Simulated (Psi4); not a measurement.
**GeSiNH7 (SMILES [SiH3][NH][GeH3]): a chain of runs**

We compute a geometry optimisation (singlet GeSiNH7, wB97X-D/def2-SVPD), then the energy (doublet [GeSiNH7]+, U-wB97X-D/def2-SVPD), then a structure relaxation (doublet [GeSiNH7]+, U-wB97X-D/def2-SVPD), then a single-point energy (doublet [GeSiNH7]−, U-wB97X-D/def2-SVPD) of GeH7NSi. 

The calculation is run with Psi4 1.11.

## (1) The molecule

The species is GeSiNH7 (10 atoms), meant as a singlet with charge 0. As SMILES, `[SiH3][NH][GeH3]`. Geometry: relaxed at PBE0-D4/def2-TZVP. The run starts from this shape.

Bond lengths: Si1–N2 1.718 Å, N2–Ge3 1.839 Å, Si1–H4 1.486 Å, Si1–H5 1.489 Å, Si1–H6 1.492 Å, N2–H7 1.009 Å, Ge3–H8 1.534 Å, Ge3–H9 1.543 Å, Ge3–H10 1.538 Å. Some angles: Si1–N2–Ge3 127.5°, Si1–N2–H7 117.0°, Ge3–N2–H7 114.2°, N2–Si1–H4 107.3°, N2–Si1–H5 110.3°, N2–Si1–H6 114.2°, N2–Ge3–H8 106.7°, N2–Ge3–H9 111.7°, N2–Ge3–H10 108.4°, H4–Si1–H5 110.0°.

## (2) A structure relaxation at wB97X-D/def2-SVPD (density fitting) (run 1)

The input, calc.in:

```
memory 1600 MB

molecule m {
  0 1
  Si    -2.16713792     0.98681498    -1.78692502
  N      0.87191963     0.60301161    -0.70997011
  Ge     1.92770962    -1.27707692     2.01482599
  H     -3.63526615    -1.26328191    -0.96924053
  H     -2.19246025     1.18523623    -4.59297935
  H     -3.46859230     3.28018661    -0.78631504
  H      2.19038155     1.80072002    -1.39178329
  H     -0.03571582    -3.37769648     2.38559026
  H      2.11630429     0.34090659     4.43254160
  H      4.55008256    -2.37576368     1.40954672
  units bohr
  symmetry c1
}

set basis def2-SVPD

e_tot, wfn = opt('wb97x-d', return_wfn=True)
```

Launch:

```console
$ psi4 calc.in calc.out -n 1
```

calc.out:

```text
Psi4 1.11 release

gradient() will perform analytic gradient computation.

   => Loading Basis Set <=

    Name: DEF2-SVPD
    Role: ORBITAL
    Keyword: BASIS

   => WB97X-D: Empirical Dispersion <=

    Chai and Head-Gordon Dispersion Correction

        s6 =       1.000000

         ---------------------------------------------------------
                                   SCF
                              RKS Reference
                        1 Threads,   1525 MiB Core
         ---------------------------------------------------------

  ==> Geometry <==

    Molecular point group: c1
    Full point group: C1

    Geometry (in Bohr), charge = 0, multiplicity = 1:

       Center              X                  Y                   Z               Mass
    ------------   -----------------  -----------------  -----------------  -----------------
         SI          -2.928380254686     1.464741102417    -2.514787702367    27.976926534650
         N            0.110677295314     1.080937732417    -1.437832792367    14.003074004430
         GE           1.166467285314    -0.799150797583     1.286963307633    73.921177761000
[... 6 lines of this table left out ...]
         H            3.788840225314    -1.897837557583     0.681684037633     1.007825032230

  Running in c1 symmetry.

  Rotational constants: A =      0.77308  B =      0.06744  C =      0.06492 [cm^-1]
  Rotational constants: A =  23176.22358  B =   2021.74707  C =   1946.32296 [MHz]
  Nuclear repulsion =  261.251374898150004

  Charge       = 0
  Multiplicity = 1
  Electrons    = 60
  Nalpha       = 30
  Nbeta        = 30

  ==> Algorithm <==

  SCF Algorithm Type is DF.
  DIIS enabled.
  MOM disabled.
  Fractional occupation disabled.
  Guess Type is SAD.
  Energy threshold   = 1.00e-08
  Density threshold  = 1.00e-08
  Integral threshold = 1.00e-12

  ==> Primary Basis <==

  Basis Set: DEF2-SVPD
    Blend: DEF2-SVPD
    Number of shells: 60
    Number of basis functions: 138
    Number of Cartesian functions: 146
    Spherical Harmonics?: true
    Max angular momentum: 2

  ==> DFT Potential <==

   => LibXC <=

    Version 7.1.2

   => Composite Functional: WB97X-D <=

    wB97X-D Hyb-GGA Exchange-Correlation Functional

    Deriv               =              1
    GGA                 =           TRUE
    Meta                =          FALSE

    Exchange Hybrid     =           TRUE
    MP2 Hybrid          =          FALSE

   => Exchange-Correlation Functionals <=

    1.0000   wB97X-D range-separated functional

   => Exact (HF) Exchange <=

    0.7780            HF,LR [omega = 0.2000]
    0.2220               HF

   => LibXC Density Thresholds  <==

    XC_HYB_GGA_XC_WB97X_D:  1.00E-14

   => Molecular Quadrature <=

    Radial Scheme          =       TREUTLER
    Pruning Scheme         =           NONE
    Nuclear Scheme         =       TREUTLER

    Blocking Scheme        =         OCTREE
    BS radius alpha        =              1
    Pruning alpha          =              1
    Radial Points          =             75
    Spherical Points       =            302
    Total Points           =         216922
    Total Blocks           =           1648
    Max Points             =            256
    Max Functions          =            136
    Weights Tolerance      =       1.00E-15

   => Loading Basis Set <=

    Name: (DEF2-SVPD AUX)
    Role: JKFIT
    Keyword: DF_BASIS_SCF

  ==> Integral Setup <==

  DFHelper Memory: AOs need 0.256 GiB; user supplied 0.407 GiB.
  SCF_SUBTYPE=INCORE selected. In-core MEM_DF algorithm will be used.
  Using in-core AOs.

  ==> MemDFJK: Density-Fitted J/K Matrices <==

    J tasked:                   Yes
    K tasked:                   Yes
    wK tasked:                  Yes
    Omega:                2.000E-01
    Memory [MiB]:               416
    Algorithm:                 Core
    Schwarz Cutoff:           1E-12
    Mask sparsity (%):       2.1424
    Fitting Condition:        1E-10

   => Auxiliary Basis Set <=

  Basis Set: (DEF2-SVPD AUX)
    Blend: DEF2-UNIVERSAL-JKFIT
    Number of shells: 165
    Number of basis functions: 597
    Number of Cartesian functions: 759
    Spherical Harmonics?: true
    Max angular momentum: 5

  Cached 100.0% of DFT collocation blocks in 0.711 [GiB].

  Minimum eigenvalue in the overlap matrix is 2.1996242081E-04.
  Reciprocal condition number of the overlap matrix is 2.5801833930E-05.
    Using symmetric orthogonalization.

  ==> Pre-Iterations <==

  SCF Guess: Superposition of Atomic Densities via on-the-fly atomic UHF (no occupation information).

   -------------------------
    Irrep   Nso     Nmo
   -------------------------
     A        138     138
   -------------------------
    Total     138     138
   -------------------------

  ==> Iterations <==

                           Total Energy        Delta E     RMS |[F,P]|

[... 3 lines left out ...]
   @DF-RKS iter   3: -2425.12157839410520   -2.35013e+00   1.01978e-03 DIIS/ADIIS
[... 3 lines left out ...]
   @DF-RKS iter   7: -2425.12877053109287   -4.74045e-06   3.35495e-06 DIIS
[... 3 lines left out ...]
   @DF-RKS iter  11: -2425.12877089803942   -4.09273e-11   1.16447e-08 DIIS
[... 33 lines left out ...]
  @DF-RKS Final Energy: -2425.12877089804351
[... 6 lines left out ...]
    DFT Exchange-Correlation Energy =     -80.7027370465008005
[... 17 lines left out ...]
 Dipole X            :          9.0787652           -8.6995918            0.3791734
[... 124 lines left out ...]
	                                 ==> Convergence Check <==
[... 89 lines left out ...]
    Weights Tolerance      =       1.00E-15
[... 61 lines left out ...]
   @DF-RKS iter   2: -2425.12894482829824    1.10635e-05   1.13925e-04 DIIS/ADIIS
[... 3 lines left out ...]
   @DF-RKS iter   6: -2425.12905362934544   -4.23961e-09   2.25595e-07 DIIS
[... 9 lines left out ...]
    Final Occupation by Irrep:
[... 11 lines left out ...]
    Two-Electron Energy =                1287.9301689045285002
[... 3 lines left out ...]
    Total Energy =                      -2425.1290536299461564
[... 59 lines left out ...]
    Weights Tolerance      =       1.00E-15
[... 56 lines left out ...]
	  Convergence Criteria     1.00e-06 *    3.00e-04 *             o    1.20e-03 *             o
[... 92 lines left out ...]
   @DF-RKS iter   1: -2425.12906876073475   -4.78408e-04   1.43330e-05 DIIS
[... 3 lines left out ...]
   @DF-RKS iter   5: -2425.12907123925424   -5.91126e-09   2.79163e-07 DIIS
[... 9 lines left out ...]
    Final Occupation by Irrep:
[... 11 lines left out ...]
    Two-Electron Energy =                1287.9082297631612164
[... 3 lines left out ...]
    Total Energy =                      -2425.1290712398281357
[... 59 lines left out ...]
    Weights Tolerance      =       1.00E-15
[... 56 lines left out ...]
	  Convergence Criteria     1.00e-06 *    3.00e-04 *             o    1.20e-03 *             o
[... 92 lines left out ...]
   @DF-RKS iter   1: -2425.12907575446570   -6.24314e-05   1.19250e-05 DIIS
[... 3 lines left out ...]
   @DF-RKS iter   5: -2425.12907774535643   -7.95808e-09   2.34092e-07 DIIS
[... 3 lines left out ...]
  Energy and wave function converged.
[... 17 lines left out ...]
    One-Electron Energy =               -3892.4663905808970412
[... 3 lines left out ...]
    VV10 Nonlocal Energy =                  0.0000000000000000
[... 17 lines left out ...]
 Dipole Z            :          8.8163205           -8.7577169            0.0586037
[... 97 lines left out ...]
	   Step    Total Energy     Delta E     Max Force     RMS Force      Max Disp      RMS Disp
[... 93 lines left out ...]
   @DF-RKS iter   0: -2425.12860233702941   -2.42513e+03   9.04894e-05
[... 3 lines left out ...]
   @DF-RKS iter   4: -2425.12908056806964   -5.34183e-08   4.81873e-07 DIIS
[... 3 lines left out ...]
  Energy and wave function converged.
[... 17 lines left out ...]
    One-Electron Energy =               -3892.4855839717620256
[... 3 lines left out ...]
    VV10 Nonlocal Energy =                  0.0000000000000000
[... 17 lines left out ...]
 Dipole Z            :          8.8161588           -8.7610297            0.0551291
[... 97 lines left out ...]
	   Step    Total Energy     Delta E     Max Force     RMS Force      Max Disp      RMS Disp
[... 93 lines left out ...]
   @DF-RKS iter   0: -2425.12827336775217   -2.42513e+03   1.03123e-04
[... 3 lines left out ...]
   @DF-RKS iter   4: -2425.12908297064132   -6.95259e-08   5.47903e-07 DIIS
[... 3 lines left out ...]
  Energy and wave function converged.
[... 17 lines left out ...]
    One-Electron Energy =               -3892.4607547089231048
[... 3 lines left out ...]
    VV10 Nonlocal Energy =                  0.0000000000000000
[... 17 lines left out ...]
 Dipole Z            :          8.8202641           -8.7675381            0.0527260
[... 97 lines left out ...]
	   Step    Total Energy     Delta E     Max Force     RMS Force      Max Disp      RMS Disp
[... 93 lines left out ...]
   @DF-RKS iter   0: -2425.12874485147540   -2.42513e+03   4.02812e-05
[... 3 lines left out ...]
   @DF-RKS iter   4: -2425.12908373704249   -1.07889e-08   2.23401e-07 DIIS
[... 3 lines left out ...]
  Energy and wave function converged.
[... 17 lines left out ...]
    Virtual:

      31A      0.057484    32A      0.071640    33A      0.093760
      34A      0.099206    35A      0.115438    36A      0.119542
      37A      0.128783    38A      0.141558    39A      0.152004
[... 32 lines of this table left out ...]
     136A      2.867806   137A      2.956697   138A      3.461347

    Final Occupation by Irrep:
              A
    DOCC [    30 ]
    NA   [    30 ]
    NB   [    30 ]

  @DF-RKS Final Energy: -2425.12908373820665

   => Energetics <=

    Nuclear Repulsion Energy =            260.0654634000802048
    One-Electron Energy =               -3892.4283068773643208
    Two-Electron Energy =                1287.9308249647260709
    DFT Exchange-Correlation Energy =     -80.6932758169143085
    Empirical Dispersion Energy =          -0.0037894087350526
    VV10 Nonlocal Energy =                  0.0000000000000000
    Total Energy =                      -2425.1290837382071004

Computation Completed

Properties will be evaluated at   0.000000,   0.000000,   0.000000 [a0]

Properties computed using the SCF density matrix

 Multipole Moments:

 ------------------------------------------------------------------------------------
     Multipole            Electronic (a.u.)      Nuclear  (a.u.)        Total (a.u.)
 ------------------------------------------------------------------------------------

 L = 1.  Multiply by 2.5417464519 to convert [e a0] to [Debye]
 Dipole X            :          9.1184109           -8.7623369            0.3560740
 Dipole Y            :         -5.3588620            5.4380989            0.0792369
 Dipole Z            :          8.8232357           -8.7711746            0.0520611
 Magnitude           :                                                    0.3684800

 ------------------------------------------------------------------------------------

	total time  =          9 seconds =       0.15 minutes

         ------------------------------------------------------------
                                   SCF GRAD
         ------------------------------------------------------------

  ==> Geometry <==

    Molecular point group: c1
    Full point group: C1

    Geometry (in Bohr), charge = 0, multiplicity = 1:

       Center              X                  Y                   Z               Mass
    ------------   -----------------  -----------------  -----------------  -----------------
         SI          -2.955154663186     1.468701112898    -2.532321548169    27.976926534650
         N            0.111406906952     1.117945702898    -1.407544468062    14.003074004430
         GE           1.176773243630    -0.806692513755     1.289548896340    73.921177761000
[... 6 lines of this table left out ...]
         H            3.788429551204    -1.906401073552     0.662800827102     1.007825032230

  Nuclear repulsion =  260.065463400080205

   => Molecular Quadrature <=

    Radial Scheme          =       TREUTLER
    Pruning Scheme         =           NONE
    Nuclear Scheme         =       TREUTLER

    Blocking Scheme        =         OCTREE
    BS radius alpha        =              1
    Pruning alpha          =              1
    Radial Points          =             75
    Spherical Points       =            302
    Total Points           =         216956
    Total Blocks           =           1636
    Max Points             =            256
    Max Functions          =            136
    Weights Tolerance      =       1.00E-15

  -Total Gradient:
     Atom            X                  Y                   Z
    ------   -----------------  -----------------  -----------------
       1        0.000044397129    -0.000059754629     0.000073829475
       2        0.000030283982    -0.000049222858     0.000065731350
       3       -0.000029365942    -0.000006531318     0.000041535117
[... 6 lines of this table left out ...]
      10       -0.000012329015    -0.000033116961     0.000086669589

	total time  =          4 seconds =       0.07 minutes

    			-----------------------------------------

    			 OPTKING 3.0: for geometry optimizations

    			        with contributions from

    			-----------------------------------------

	                            ===> Fragment 1 <==

	 Z (Atomic Numbers)          Masses                          Geom
	      14.000000            27.976927         -2.95515466  1.46870111 -2.53232155
	       7.000000            14.003074          0.11140691  1.11794570 -1.40754447
	      32.000000            73.921178          1.17677324 -0.80669251  1.28954890
[... 6 lines of this table left out ...]
	       1.000000             1.007825          3.78842955 -1.90640107  0.66280083

	 - Coordinate -           - BOHR/RAD -       - ANG/DEG -
	 R(1,2)           =         3.285111           1.738406
	 R(1,4)           =         2.815859           1.490089
	 R(1,5)           =         2.818894           1.491694
[... 32 lines of this table left out ...]
	 D(7,2,3,10)      =        -0.772152         -44.241062

	        --- Internal Coordinate Step in ANG or DEG, aJ/ANG or AJ/DEG ---
	-------------------------------------------------------------------------------
	           Coordinate      Previous         Force          Change          New
	           ----------      --------        ------          ------        ------
	               R(1,2)       1.73841        0.00010       -0.00001       1.73839
	               R(1,4)       1.49009       -0.00006       -0.00001       1.49008
	               R(1,5)       1.49169       -0.00010       -0.00003       1.49166
[... 32 lines of this table left out ...]
	          D(7,2,3,10)     -44.24106        0.00000        0.10274     -44.13833
	-------------------------------------------------------------------------------

	                                 ==> Convergence Check <==

	Measures of convergence in internal coordinates in au.

	Criteria marked as inactive (o), active & met (*), and active & unmet ( ).

	----------------------------------------------------------------------------------------------
	   Step    Total Energy     Delta E     Max Force     RMS Force      Max Disp      RMS Disp
	----------------------------------------------------------------------------------------------
	  Convergence Criteria     1.00e-06 *    3.00e-04 *             o    1.20e-03 *             o
	----------------------------------------------------------------------------------------------
	     7   -2425.12908374   -7.61e-07 *    6.30e-05 *    1.80e-05 o    1.79e-03      6.21e-04 o  ~
	----------------------------------------------------------------------------------------------

Next Geometry in Ang
	Fragment 1 (Ang)

	   Si  -1.5639818337   0.7774807752  -1.3400879615
	    N   0.0585715596   0.5917575744  -0.7444049518
	   Ge   0.6226961888  -0.4270584724   0.6825054598
[... 6 lines of this table left out ...]
	    H   2.0050567830  -1.0078878986   0.3502549824

    Final optimized geometry and variables:
    Molecular point group: c1
    Full point group: C1

    Geometry (in Bohr), charge = 0, multiplicity = 1:

    SI          -2.955154663186     1.468701112898    -2.532321548169
    N            0.111406906952     1.117945702898    -1.407544468062
    GE           1.176773243630    -0.806692513755     1.289548896340
[... 6 lines of this table left out ...]
    H            3.788429551204    -1.906401073552     0.662800827102

    Psi4 run time: 0:01:39.55

[set-up sections that repeat, and orbital energies of the middle runs, are left out above]
```

On the terminal:

```text
Optimizer: Optimization complete!
```

Wall time 1.7 min (1 thread of Intel Xeon Platinum 8488C (Sapphire Rapids), shared host); peak memory 1.3 GiB.

Steps, from the record of the run:

| step | energy from the first frame kept (eV) | largest force (eV/Å) |
| --- | --- | --- |
| 0 | 0.0000 | 0.5064 |
| 1 | -0.0077 | 0.1183 |
| 2 | -0.0082 | 0.0374 |
| 3 | -0.0084 | 0.0232 |
| 4 | -0.0084 | 0.0212 |
| 5 | -0.0085 | 0.0091 |
| 6 | -0.0085 | 0.0054 |

After the run. Bond lengths: Si1–N2 1.738 Å, N2–Ge3 1.842 Å, Si1–H4 1.490 Å, Si1–H5 1.492 Å, Si1–H6 1.495 Å, N2–H7 1.014 Å, Ge3–H8 1.533 Å, Ge3–H9 1.540 Å, Ge3–H10 1.536 Å. Some angles: Si1–N2–Ge3 127.6°, Si1–N2–H7 116.8°, Ge3–N2–H7 115.1°, N2–Si1–H4 107.5°, N2–Si1–H5 110.2°, N2–Si1–H6 113.7°, N2–Ge3–H8 106.7°, N2–Ge3–H9 111.6°, N2–Ge3–H10 108.5°, H4–Si1–H5 110.1°.

## (3) The doublet cation: a single-point energy at U-wB97X-D/def2-SVPD (density fitting) (run 2)

The input, geh7nsi.py:

```python
import psi4

psi4.set_memory(1600000000)
psi4.set_num_threads(1)
psi4.set_output_file('run.log', False)

m = psi4.geometry("""
1 2
Si    -1.160968     0.524296    -0.954879
N      0.461786     0.338684    -0.359672
Ge     1.025554    -0.679791     1.067568
H     -1.937452    -0.669111    -0.515312
H     -1.157282     0.612636    -2.443950
H     -1.855733     1.743778    -0.439072
H      1.166051     0.951032    -0.755404
H     -0.015961    -1.788948     1.254673
H      1.129228     0.157990     2.355573
H      2.407583    -1.261732     0.735907
symmetry c1
""")

psi4.set_options({
    'basis': 'def2-SVPD',
    'reference': 'uks',
})

e_tot = psi4.energy('wb97x-d', molecule=m)
print(f'total energy {e_tot:.8f} hartree = {e_tot * 27.211386:.5f} eV')
for k, v in sorted(psi4.core.scalar_variables().items()):
    print(f'{k:45s} {v:18.10f}')
```

Launch:

```console
$ python geh7nsi.py
```

run.log (excerpt; [...] marks lines left out):

```text
[...]
  Running in c1 symmetry.
[...]
  Nuclear repulsion =  260.065455929643406
[...]
  Multiplicity = 2
[...]
  Nalpha       = 30
  Nbeta        = 29
[...]
    Number of basis functions: 138
[...]
   @DF-UKS iter   1: -2423.45019311696751   -2.05431e+00   1.75031e-02 ADIIS/DIIS
[...]
   @DF-UKS iter  10: -2424.78697419765967   -2.51006e-07   5.01604e-07 DIIS
[...]
   @S^2 Observed:                7.584880060E-01
[...]
  @DF-UKS Final Energy: -2424.78697419765967
   => Energetics <=
    Nuclear Repulsion Energy =            260.0654559296434059
    One-Electron Energy =               -3879.1839155512561774
    Two-Electron Energy =                1274.8638172751188904
    DFT Exchange-Correlation Energy =     -80.5285424425213137
    Empirical Dispersion Energy =          -0.0037894086450210
    VV10 Nonlocal Energy =                  0.0000000000000000
    Total Energy =                      -2424.7869741976601290
[...]
```

On the terminal:

```text
total energy -2424.78697420 hartree = -65981.81432 eV
CURRENT ENERGY                                  -2424.7869741977
CURRENT REFERENCE ENERGY                        -2424.7869741977
DD SOLVATION ENERGY                                 0.0000000000
DFT FUNCTIONAL TOTAL ENERGY                     -2424.7831847890
DFT TOTAL ENERGY                                -2424.7869741977
DFT VV10 ENERGY                                     0.0000000000
DFT XC ENERGY                                     -80.5285424425
DISPERSION CORRECTION ENERGY                       -0.0037894086
GRID ELECTRONS ALPHA                               30.0000030514
GRID ELECTRONS BETA                                29.0000097881
GRID ELECTRONS TOTAL                               59.0000128396
NUCLEAR REPULSION ENERGY                          260.0654559296
ONE-ELECTRON ENERGY                             -3879.1839155513
PCM POLARIZATION ENERGY                             0.0000000000
PE ENERGY                                           0.0000000000
SCF ITERATION ENERGY                            -2424.7869741977
SCF ITERATIONS                                     10.0000000000
SCF TOTAL ENERGY                                -2424.7869741977
TWO-ELECTRON ENERGY                              1274.8638172751
WB97X-D DISPERSION CORRECTION ENERGY               -0.0037894086
XC GRID RADIAL POINTS                              75.0000000000
XC GRID SPHERICAL POINTS                          302.0000000000
XC GRID TOTAL POINTS                           216955.0000000000
```

It took 19 s on 1 thread of Intel Xeon Platinum 8488C (Sapphire Rapids), shared host; peak memory 1.2 GiB.

[end of part 1 of 2]
